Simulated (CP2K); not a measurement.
## ZrAs under changes of volume

One of the cells (21.873 Å³/atom); the others are scaled copies at fixed shape and fractional positions:

```
CELL_PARAMETERS angstrom
2.94855 0.00000 0.00000
-1.47428 2.55352 0.00000
0.00000 0.00000 5.81008
ATOMIC_POSITIONS crystal
Zr 0.00000 0.00000 0.38863
As 0.00000 0.00000 0.98608
```

The cell was built by a generator and needn't be a form met in nature.

- Program: CP2K 2026.2
- Functional: PBE
- Potentials or basis: POTENTIAL_UZH Zr GTH-PBE-q12, As GTH-PBE-q5; TZVP-MOLOPT-PBE-GTH basis
- Density cutoff: 6123 eV
- k mesh: 10 × 10 × 5
- Occupations: fermi-dirac, width 0.05 eV
- Spin: no spin polarisation

```csv
volume (Å³/atom),energy over the lowest point (meV/atom),pressure (GPa),largest force (eV/Å)
20.560,282.42,25.0,6.353
20.998,218.18,22.1,5.911
21.435,161.56,19.4,5.496
21.873,111.97,16.9,5.106
22.310,?,?,?
22.747,31.68,12.6,4.393
23.185,0.00,10.6,4.067
```

Problem. What does the run at 22.310 Å³/atom give?

Solution. Energy over the lowest point 68.85 meV/atom; pressure 14.7 GPa; largest force 4.739 eV/Å.

Worked out: A Birch-Murnaghan fit of order 3 (a polynomial in V^(-2/3)) to the other rows has no minimum within the range. It gives 68.83 meV/atom at 22.310 Å³/atom, against the run's 68.85, and -dE/dV = 14.7 GPa, against 14.7.

Energies are extrapolated to zero smearing.

Time and hardware: 7 timed runs behind this (PBE single point; inputs of 2 atoms) took 55 to 67 s of wall time each (median 58 s), on one thread of Arm Neoverse V1. Launch command: `OMP_NUM_THREADS=1 cp2k.psmp -i zras_eos.inp -o zras_eos.out`. The hosts were shared with other jobs, which can slow a run.
